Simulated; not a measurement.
# Ti3InC: a line through a two-coordinate scan

One line of a two-coordinate grid on Ti3InC (Pm-3m, No. 221; 5 atoms in the cell): engineering shear strain xy is varied, at equal normal strain along x and y = −8.25 %.

Program: an electronic-structure code. Level of theory: DFT PBE, scalar-relativistic, plane waves, PAW. These are calculated values, not measurements.

12 further runs of the same task are left out: 12 set aside as unsound or not needed.

## Step 1: The starting structure

It takes space group Pm-3m (No. 221, cubic). Conventional cell: a = 4.246 Å, b = 4.246 Å, c = 4.246 Å, α = 90.00°, β = 90.00°, γ = 90.00°. Ti (site symmetry 4/mmm) has 2 C at 2.12 Å as nearest neighbours. Around In (site symmetry m-3m) lie 12 Ti at 3.00 Å. Around C (site symmetry m-3m) lie 6 Ti at 2.12 Å.

Coordinates:

```
Ti In C
1.0
     4.24618    0.00000    0.00000
     0.00000    4.24618    0.00000
     0.00000    0.00000    4.24618
Ti In C
3 1 1
Direct
  0.50000 0.50000 0.00000
  0.50000 0.00000 0.50000
  0.00000 0.50000 0.50000
  0.00000 0.00000 0.00000
  0.50000 0.50000 0.50000
```

It goes back to an entry of the Materials Project, which need not be the stable form.

It is the result of an earlier relaxation at this level (volume 15.31 Å³/atom; gap on the mesh: none (metal)).

## Step 2: Plan of the line

The energy is mapped over two homogeneous strains (x along [1 0 0], y along [0 1 0], z along [0 0 1] of the conventional cell).

The axes are (1) engineering shear strain xy: 9 values from −22.0 %; (2) equal normal strain along x and y: 9 values from −11.00 %.

Nothing else is relaxed (symmetry fixes all fractional coordinates). Energies count from the relaxed crystal. Points are written as (first, second).

## Step 3: The run at (−22.0 %, −8.25 %)

Contents of input.yaml:

```yaml
crystal:
  lattice:
    - [3.8958684434, -0.4670795954, 0.0]
    - [-0.4670795954, 3.8958684434, 0.0]
    - [0.0, 0.0, 4.2461781399]
  atoms:
    - { symbol: Ti, position: [0.5, 0.5, 0.0] }
    - { symbol: Ti, position: [0.5, 0.0, 0.5] }
    - { symbol: Ti, position: [0.0, 0.5, 0.5] }
    - { symbol: In, position: [0.0, 0.0, 0.0] }
    - { symbol: C, position: [0.5, 0.5, 0.5] }
basis:
  ecutwfc: 520.0
kpoints:
  mp_grid: { grid: [10, 10, 10] }
hamiltonian:
  xc: pbe
scf:
  occupations: { method: gaussian, width: 0.15 }
output:
  forces: true
  stress: true
  eigenvalues: true
```

The run is started by

```
$ dft run input.yaml --threads 2 --pin off --max-ram 4096MiB --backend cpu --events-out ev --progress --plain --runs-dir out
```

The log of the run, cut to the lines that bear on the results:

```text
Warning: RAYON_NUM_THREADS=2 ignored (pool sized by the plan → 2); use --threads N
[...]
Pseudopotentials: kind: paw
Pseudopotential: Ti, paw, valence charge 12, recommended cutoff 420 eV (normal), Ti.paw
Pseudopotential: In, paw, valence charge 13, recommended cutoff 420 eV (normal), In.paw
Pseudopotential: C, paw, valence charge 4, recommended cutoff 420 eV (normal), C.paw
Functional definition: PBE
[...]
Crystal: 5 atoms, lattice volume = 63.521 Å³
Basis set: ecut = 520 eV, 1721 PW (Γ), exchange–correlation on 60×60×64 points (8 copies of the dense FFT grid, shifted against one another)
Bands: 32, of which v1, the nominal top of the filled ones, is band 27 counted from 1 (26 counted from 0)
Symmetry: 8 space group operations
Space group: Cmmm (ITA 65), of the structure as read, at distance tolerance 4.0e-5 Å
k-points: 186 of 1000
[...]
SCF iter   1: F=—  HF=-13347.058819 eV  |F-HF|=—  |Δ(HF+E_count)|=         —  Δρ=8.50e-3  dr2=3.98e-2  ethr=1.77e-3  ⟨swp⟩=5.0  Hψ=23005  notcnv=0
[...]
SCF iter   7: F=-13347.049825 eV  HF=-13347.049825 eV  |F-HF|=4.53e-9  |Δ(HF+E_count)|=   2.65e-8  Δρ=3.32e-6  dr2=7.41e-9  ethr=1.89e-10  ⟨swp⟩=6.6  Hψ=22469  notcnv=0
[...]
SCF converged after 7 iterations
Free energy (F): -13347.049825 eV
[...]
E sigma→0 (E₀):  -13347.030201 eV
Entropy (-TS):   -0.039248 eV (-7.850 meV/atom)
Fermi energy:    16.934258 eV
[...]
--- Forces (eV/Å), atoms counted from 1 ---
  atom   1  Ti     0.00000000     0.00000000     0.00000000
  atom   2  Ti     0.00000000     0.00000000     0.00000000
  atom   3  Ti     0.00000000    -0.00000000     0.00000000
  atom   4  In    -0.00000000    -0.00000000     0.00000000
  atom   5  C      0.00000000     0.00000000     0.00000000
[...]
--- Stress (GPa, compression-positive) ---
       62.348456      37.724830       0.000000
       37.724830      62.348456       0.000000
        0.000000       0.000000      18.648571
  P = ⅓ Tr σ = 47.7818 GPa (477.818 kbar)
--- Band table (eV; the first three rows and the last of 186) ---
[...]
```

Wall time 13 s (2 threads of Arm Neoverse V1, shared host); peak memory 0.63 GiB.

Energy on the map's scale: 713 meV/atom.

## Step 4: Grid point (−16.5 %, −8.25 %)

Edit input.yaml of step 3 so:

```diff
@@ -2,4 +2,4 @@
   lattice:
-    - [3.8958684434, -0.4670795954, 0.0]
-    - [-0.4670795954, 3.8958684434, 0.0]
+    - [3.8958684434, -0.3503096965, 0.0]
+    - [-0.3503096965, 3.8958684434, 0.0]
     - [0.0, 0.0, 4.2461781399]
```

The run is started by

```
$ dft run input.yaml --threads 2 --pin off --max-ram 4096MiB --backend cpu --events-out ev --progress --plain --runs-dir out
```

The log of the run, cut to the lines that bear on the results:

```text
Warning: RAYON_NUM_THREADS=2 ignored (pool sized by the plan → 2); use --threads N
[...]
[... 5 set-up lines as earlier in the session ...]
[...]
Crystal: 5 atoms, lattice volume = 63.927 Å³
Basis set: ecut = 520 eV, 1717 PW (Γ), exchange–correlation on 60×60×64 points (8 copies of the dense FFT grid, shifted against one another)
Bands: 32, of which v1, the nominal top of the filled ones, is band 27 counted from 1 (26 counted from 0)
[... 2 set-up lines as earlier in the session ...]
k-points: 186 of 1000
[...]
SCF iter   1: F=—  HF=-13347.984196 eV  |F-HF|=—  |Δ(HF+E_count)|=         —  Δρ=8.93e-3  dr2=4.93e-2  ethr=1.77e-3  ⟨swp⟩=5.0  Hψ=23426  notcnv=0
[...]
SCF iter   7: F=-13347.972687 eV  HF=-13347.972687 eV  |F-HF|=4.29e-9  |Δ(HF+E_count)|=   1.94e-8  Δρ=3.34e-6  dr2=7.59e-9  ethr=1.89e-10  ⟨swp⟩=6.1  Hψ=21085  notcnv=0
[...]
SCF converged after 7 iterations
Free energy (F): -13347.972687 eV
[...]
E sigma→0 (E₀):  -13347.953318 eV
Entropy (-TS):   -0.038738 eV (-7.748 meV/atom)
Fermi energy:    16.813900 eV
[...]
--- Forces (eV/Å), atoms counted from 1 ---
  atom   1  Ti     0.00000000     0.00000000     0.00000000
  atom   2  Ti     0.00000000     0.00000000     0.00000000
  atom   3  Ti     0.00000000     0.00000000     0.00000000
  atom   4  In    -0.00000000    -0.00000000     0.00000000
  atom   5  C      0.00000000     0.00000000     0.00000000
[...]
--- Stress (GPa, compression-positive) ---
       56.015149      26.598605       0.000000
       26.598605      56.015149       0.000000
        0.000000       0.000000      17.994582
  P = ⅓ Tr σ = 43.3416 GPa (433.416 kbar)
--- Band table (eV; the first three rows and the last of 186) ---
[...]
```

It took 13 s on 2 threads of Arm Neoverse V1, shared host; peak memory 0.64 GiB.

On the map this point reads 529 meV/atom.

## Step 5: Changed: chi_scale 0.3

Edit input.yaml of step 4 so:

```diff
@@ -19,5 +19,6 @@
   occupations: { method: gaussian, width: 0.15 }
+  initial_density: { chi_scale: 0.3 }
 output:
   forces: true
+  eigenvalues: true
   stress: true
-  eigenvalues: true
```

The run is started by

```
$ dft run input.yaml --threads 2 --pin off --max-ram 4096MiB --backend cpu --events-out ev --progress --plain --runs-dir out
```

The log of the run, cut to the lines that bear on the results:

```text
Warning: RAYON_NUM_THREADS=2 ignored (pool sized by the plan → 2); use --threads N
[...]
[... 5 set-up lines as earlier in the session ...]
[...]
Crystal: 5 atoms, lattice volume = 63.927 Å³
Basis set: ecut = 520 eV, 1717 PW (Γ), exchange–correlation on 60×60×64 points (8 copies of the dense FFT grid, shifted against one another)
Bands: 32, of which v1, the nominal top of the filled ones, is band 27 counted from 1 (26 counted from 0)
[... 2 set-up lines as earlier in the session ...]
k-points: 186 of 1000
[...]
SCF iter   1: F=—  HF=-13349.055955 eV  |F-HF|=—  |Δ(HF+E_count)|=         —  Δρ=5.88e-2  dr2=3.85e0  ethr=3.10e-3  ⟨swp⟩=5.0  Hψ=23349  notcnv=0
[...]
SCF iter   8: F=-13347.972687 eV  HF=-13347.972687 eV  |F-HF|=5.60e-9  |Δ(HF+E_count)|=   6.12e-8  Δρ=5.52e-6  dr2=1.82e-8  ethr=1.89e-10  ⟨swp⟩=8.2  Hψ=25911  notcnv=0
[...]
SCF converged after 8 iterations
Free energy (F): -13347.972687 eV
[...]
E sigma→0 (E₀):  -13347.953318 eV
Entropy (-TS):   -0.038738 eV (-7.748 meV/atom)
Fermi energy:    16.813912 eV
[...]
--- Forces (eV/Å), atoms counted from 1 ---
  atom   1  Ti     0.00000000    -0.00000000     0.00000000
  atom   2  Ti     0.00000000     0.00000000     0.00000000
  atom   3  Ti     0.00000000     0.00000000     0.00000000
  atom   4  In     0.00000000     0.00000000     0.00000000
  atom   5  C      0.00000000    -0.00000000     0.00000000
[...]
--- Stress (GPa, compression-positive) ---
       56.014920      26.599000       0.000000
       26.599000      56.014920       0.000000
        0.000000       0.000000      17.993947
  P = ⅓ Tr σ = 43.3413 GPa (433.413 kbar)
--- Band table (eV; the first three rows and the last of 186) ---
[...]
```

Run time: 18 s. Hardware: 2 threads of Arm Neoverse V1, shared host; peak memory 0.62 GiB.

```tsv
run	ending	energy change	pressure (GPa)	gap (eV)	force (eV/Å)	cycles	time
step 4	converged	0	43.3	0.00	0.00	7	13 s
variant	converged	0.0 meV/atom	43.3	0.00	0.00	8	18 s
```

With the changed start the energy agrees within 0.5 meV/atom. Cost: 8 SCF cycles against 7.

## Step 6: The run at (−11.0 %, −8.25 %)

Edit input.yaml of step 4 so:

```diff
@@ -2,4 +2,4 @@
   lattice:
-    - [3.8958684434, -0.3503096965, 0.0]
-    - [-0.3503096965, 3.8958684434, 0.0]
+    - [3.8958684434, -0.2335397977, 0.0]
+    - [-0.2335397977, 3.8958684434, 0.0]
     - [0.0, 0.0, 4.2461781399]
```

The run is started by

```
$ dft run input.yaml --threads 2 --pin off --max-ram 4096MiB --backend cpu --events-out ev --progress --plain --runs-dir out
```

The log of the run, cut to the lines that bear on the results:

```text
Warning: RAYON_NUM_THREADS=2 ignored (pool sized by the plan → 2); use --threads N
[...]
[... 5 set-up lines as earlier in the session ...]
[...]
Crystal: 5 atoms, lattice volume = 64.216 Å³
Basis set: ecut = 520 eV, 1741 PW (Γ), exchange–correlation on 60×60×64 points (8 copies of the dense FFT grid, shifted against one another)
Bands: 32, of which v1, the nominal top of the filled ones, is band 27 counted from 1 (26 counted from 0)
[... 2 set-up lines as earlier in the session ...]
k-points: 186 of 1000
[...]
SCF iter   1: F=—  HF=-13348.607069 eV  |F-HF|=—  |Δ(HF+E_count)|=         —  Δρ=9.01e-3  dr2=6.11e-2  ethr=1.77e-3  ⟨swp⟩=5.0  Hψ=23645  notcnv=0
[...]
SCF iter   7: F=-13348.593150 eV  HF=-13348.593150 eV  |F-HF|=3.82e-9  |Δ(HF+E_count)|=   2.22e-8  Δρ=3.36e-6  dr2=7.38e-9  ethr=1.89e-10  ⟨swp⟩=6.4  Hψ=21255  notcnv=0
[...]
SCF converged after 7 iterations
Free energy (F): -13348.593150 eV
[...]
E sigma→0 (E₀):  -13348.571812 eV
Entropy (-TS):   -0.042677 eV (-8.535 meV/atom)
Fermi energy:    16.745838 eV
[...]
--- Forces (eV/Å), atoms counted from 1 ---
  atom   1  Ti     0.00000000     0.00000000     0.00000000
  atom   2  Ti     0.00000000     0.00000000     0.00000000
  atom   3  Ti     0.00000000    -0.00000000     0.00000000
  atom   4  In    -0.00000000    -0.00000000     0.00000000
  atom   5  C      0.00000000     0.00000000     0.00000000
[...]
--- Stress (GPa, compression-positive) ---
       51.520078      17.141974       0.000000
       17.141974      51.520078       0.000000
        0.000000       0.000000      17.819383
  P = ⅓ Tr σ = 40.2865 GPa (402.865 kbar)
--- Band table (eV; the first three rows and the last of 186) ---
[...]
```

It took 13 s on 2 threads of Arm Neoverse V1, shared host; peak memory 0.64 GiB.

That is 405 meV/atom from the zero.

## Step 7: A further run, with the input changed

Edit input.yaml of step 6 so:

```diff
@@ -14,3 +14,3 @@
 kpoints:
-  mp_grid: { grid: [10, 10, 10] }
+  mp_grid: { grid: [1, 1, 1] }
 hamiltonian:
@@ -19,5 +19,6 @@
   occupations: { method: gaussian, width: 0.15 }
+  max_iter: 75
 output:
   forces: true
+  eigenvalues: true
   stress: true
-  eigenvalues: true
```

The run is started by

```
$ dft run input.yaml --threads 2 --pin off --max-ram 4096MiB --backend cpu --events-out ev --progress --plain --runs-dir out
```

The log of the run, cut to the lines that bear on the results:

```text
Warning: RAYON_NUM_THREADS=2 ignored (pool sized by the plan → 2); use --threads N
[...]
[... 5 set-up lines as earlier in the session ...]
[...]
Crystal: 5 atoms, lattice volume = 64.216 Å³
Basis set: ecut = 520 eV, 1741 PW (Γ), exchange–correlation on 60×60×64 points (8 copies of the dense FFT grid, shifted against one another)
Bands: 32, of which v1, the nominal top of the filled ones, is band 27 counted from 1 (26 counted from 0)
[... 2 set-up lines as earlier in the session ...]
k-points: 1
[...]
SCF iter   1: F=—  HF=-13341.345185 eV  |F-HF|=—  |Δ(HF+E_count)|=         —  Δρ=7.49e-2  dr2=3.71e0  ethr=1.77e-3  ⟨swp⟩=4.0  Hψ=123  notcnv=0
[...]
SCF iter  11: F=-13340.397542 eV  HF=-13340.397542 eV  |F-HF|=2.34e-8  |Δ(HF+E_count)|=   3.60e-9  Δρ=6.95e-6  dr2=3.13e-8  ethr=1.89e-10  ⟨swp⟩=10.0  Hψ=122  notcnv=0
[...]
SCF converged after 11 iterations
Free energy (F): -13340.397542 eV
[...]
E sigma→0 (E₀):  -13340.319021 eV
Entropy (-TS):   -0.157043 eV (-31.409 meV/atom)
Fermi energy:    16.021037 eV
[...]
--- Forces (eV/Å), atoms counted from 1 ---
  atom   1  Ti    -0.00000000     0.00000000     0.00000000
  atom   2  Ti     0.00000000     0.00000000     0.00000000
  atom   3  Ti     0.00000000     0.00000000     0.00000000
  atom   4  In    -0.00000000    -0.00000000     0.00000000
  atom   5  C      0.00000000    -0.00000000     0.00000000
[...]
--- Stress (GPa, compression-positive) ---
       65.727894       9.779036       0.000000
        9.779036      65.727894       0.000000
        0.000000       0.000000      18.412215
  P = ⅓ Tr σ = 49.9560 GPa (499.560 kbar)
--- Band table (eV) ---
[...]
```

Wall time 0.94 s (2 threads of Arm Neoverse V1, shared host); peak memory 0.29 GiB.

## Step 8: A look at that input

The run converged and reported no error. Convergence says nothing about whether the input makes sense.

Look at the input: kpoints.mp_grid.grid is [1, 1, 1]. The zone is sampled at a single point, which suits only large cells or molecules.

The way back: set kpoints.mp_grid.grid to [10, 10, 10].

```tsv
run	ending	energy change	pressure (GPa)	gap (eV)	force (eV/Å)	cycles	time
step 6	converged	0	40.3	0.00	0.00	7	13 s
altered	converged	+1.64 eV/atom	50.0	0.00	0.00	11	0.94 s
```

Changing the k-point mesh moves the energy by +1.64 eV/atom, and the pressure goes from 40.3 to 50.0 GPa. Sampling errors of the energy have no fixed sign. Cost: 11 SCF cycles against 7, 0.94 s against 13 s.

## Step 9: Point (−5.5 %, −8.25 %)

Edit input.yaml of step 6 so:

```diff
@@ -2,4 +2,4 @@
   lattice:
-    - [3.8958684434, -0.2335397977, 0.0]
-    - [-0.2335397977, 3.8958684434, 0.0]
+    - [3.8958684434, -0.1167698988, 0.0]
+    - [-0.1167698988, 3.8958684434, 0.0]
     - [0.0, 0.0, 4.2461781399]
```

The run is started by

```
$ dft run input.yaml --threads 2 --pin off --max-ram 4096MiB --backend cpu --events-out ev --progress --plain --runs-dir out
```

The log of the run, cut to the lines that bear on the results:

```text
Warning: RAYON_NUM_THREADS=2 ignored (pool sized by the plan → 2); use --threads N
[...]
[... 5 set-up lines as earlier in the session ...]
[...]
Crystal: 5 atoms, lattice volume = 64.390 Å³
Basis set: ecut = 520 eV, 1745 PW (Γ), exchange–correlation on 60×60×64 points (8 copies of the dense FFT grid, shifted against one another)
Bands: 32, of which v1, the nominal top of the filled ones, is band 27 counted from 1 (26 counted from 0)
[... 2 set-up lines as earlier in the session ...]
k-points: 186 of 1000
[...]
SCF iter   1: F=—  HF=-13348.977859 eV  |F-HF|=—  |Δ(HF+E_count)|=         —  Δρ=9.12e-3  dr2=8.18e-2  ethr=1.77e-3  ⟨swp⟩=5.0  Hψ=23644  notcnv=0
[...]
SCF iter   7: F=-13348.961389 eV  HF=-13348.961389 eV  |F-HF|=2.98e-9  |Δ(HF+E_count)|=   2.76e-8  Δρ=3.66e-6  dr2=7.12e-9  ethr=1.89e-10  ⟨swp⟩=6.8  Hψ=21577  notcnv=0
[...]
SCF converged after 7 iterations
Free energy (F): -13348.961389 eV
[...]
E sigma→0 (E₀):  -13348.940489 eV
Entropy (-TS):   -0.041800 eV (-8.360 meV/atom)
Fermi energy:    16.725047 eV
[...]
--- Forces (eV/Å), atoms counted from 1 ---
  atom   1  Ti     0.00000000     0.00000000     0.00000000
  atom   2  Ti     0.00000000     0.00000000     0.00000000
  atom   3  Ti     0.00000000     0.00000000     0.00000000
  atom   4  In    -0.00000000    -0.00000000     0.00000000
  atom   5  C      0.00000000     0.00000000     0.00000000
[...]
--- Stress (GPa, compression-positive) ---
       48.724975       8.823198       0.000000
        8.823198      48.724975       0.000000
        0.000000       0.000000      17.994650
  P = ⅓ Tr σ = 38.4815 GPa (384.815 kbar)
--- Band table (eV; the first three rows and the last of 186) ---
[...]
```

Run time: 13 s. Hardware: 2 threads of Arm Neoverse V1, shared host; peak memory 0.64 GiB.

On the map this point reads 331 meV/atom.

## Step 10: The run at (0.0 %, −8.25 %)

Edit input.yaml of step 9 so:

```diff
@@ -2,4 +2,4 @@
   lattice:
-    - [3.8958684434, -0.1167698988, 0.0]
-    - [-0.1167698988, 3.8958684434, 0.0]
+    - [3.8958684434, 0.0, 0.0]
+    - [0.0, 3.8958684434, 0.0]
     - [0.0, 0.0, 4.2461781399]
```

The run is started by

```
$ dft run input.yaml --threads 2 --pin off --max-ram 4096MiB --backend cpu --events-out ev --progress --plain --runs-dir out
```

The log of the run, cut to the lines that bear on the results:

```text
Warning: RAYON_NUM_THREADS=2 ignored (pool sized by the plan → 2); use --threads N
[...]
[... 5 set-up lines as earlier in the session ...]
[...]
Crystal: 5 atoms, lattice volume = 64.448 Å³
Basis set: ecut = 520 eV, 1711 PW (Γ), exchange–correlation on 60×60×64 points (8 copies of the dense FFT grid, shifted against one another)
Bands: 32, of which v1, the nominal top of the filled ones, is band 27 counted from 1 (26 counted from 0)
Symmetry: 16 space group operations
Space group: P4/mmm (ITA 123), of the structure as read, at distance tolerance 4.0e-5 Å
k-points: 126 of 1000
[...]
SCF iter   1: F=—  HF=-13349.102944 eV  |F-HF|=—  |Δ(HF+E_count)|=         —  Δρ=9.28e-3  dr2=9.08e-2  ethr=1.77e-3  ⟨swp⟩=5.0  Hψ=16015  notcnv=0
[...]
SCF iter   7: F=-13349.085363 eV  HF=-13349.085363 eV  |F-HF|=2.81e-9  |Δ(HF+E_count)|=   3.20e-8  Δρ=3.81e-6  dr2=7.81e-9  ethr=1.89e-10  ⟨swp⟩=7.1  Hψ=14739  notcnv=0
[...]
SCF converged after 7 iterations
Free energy (F): -13349.085363 eV
[...]
E sigma→0 (E₀):  -13349.064279 eV
Entropy (-TS):   -0.042167 eV (-8.433 meV/atom)
Fermi energy:    16.719519 eV
[...]
--- Forces (eV/Å), atoms counted from 1 ---
  atom   1  Ti     0.00000000    -0.00000000     0.00000000
  atom   2  Ti    -0.00000000     0.00000000     0.00000000
  atom   3  Ti     0.00000000    -0.00000000     0.00000000
  atom   4  In    -0.00000000     0.00000000     0.00000000
  atom   5  C      0.00000000    -0.00000000     0.00000000
[...]
--- Stress (GPa, compression-positive) ---
       47.828422       0.000000       0.000000
        0.000000      47.828422       0.000000
        0.000000       0.000000      18.006715
  P = ⅓ Tr σ = 37.8879 GPa (378.879 kbar)
--- Band table (eV; the first three rows and the last of 126) ---
[...]
```

Wall time 9.1 s (2 threads of Arm Neoverse V1, shared host); peak memory 0.55 GiB.

On the map this point reads 306 meV/atom.

## Step 11: The line in numbers

```
engineering shear strain xy (%)  step  energy (meV/atom)  slope (meV/atom per %)  pressure (GPa)
                          −22.0     3                713                     −40            47.8
                          −16.5     4                529                     −28            43.3
                          −11.0     6                405                     −18            40.3
                           −5.5     9                331                      −9            38.5
                            0.0    10                306                       0            37.9
                            5.5     –                331                       9            38.5
                           11.0     –                405                      18            40.3
                           16.5     –                529                      28            43.3
                           22.0     –                713                      40            47.8
```

Energies count from the relaxed crystal. Rows without a step come from runs not printed here or follow by symmetry. Slopes come from the forces (and the stress, where the cell changes), not from differences of energies.

```tsv
run	outcome
step 5, run with chi_scale 0.3 (against step 4)	0.0 meV/atom
step 7, run with mp_grid.grid [1, 1, 1] (against step 6)	converged, 11 SCF cycles; not a sound result
```

In words: The lowest point of the line is at 0.0 %, 306 meV/atom from the zero. Energies and slopes round the minimum, fitted together, put the minimum at 0.00 %, with a curvature of about 1.6 meV/atom per %². Divided by the reference volume, that is a stiffness of about 170 GPa for this pattern of strain. The highest point computed, at −22.0 %, lies 407 meV/atom above the lowest. This is one cut through a surface in two coordinates; the map's lowest point lies off it.
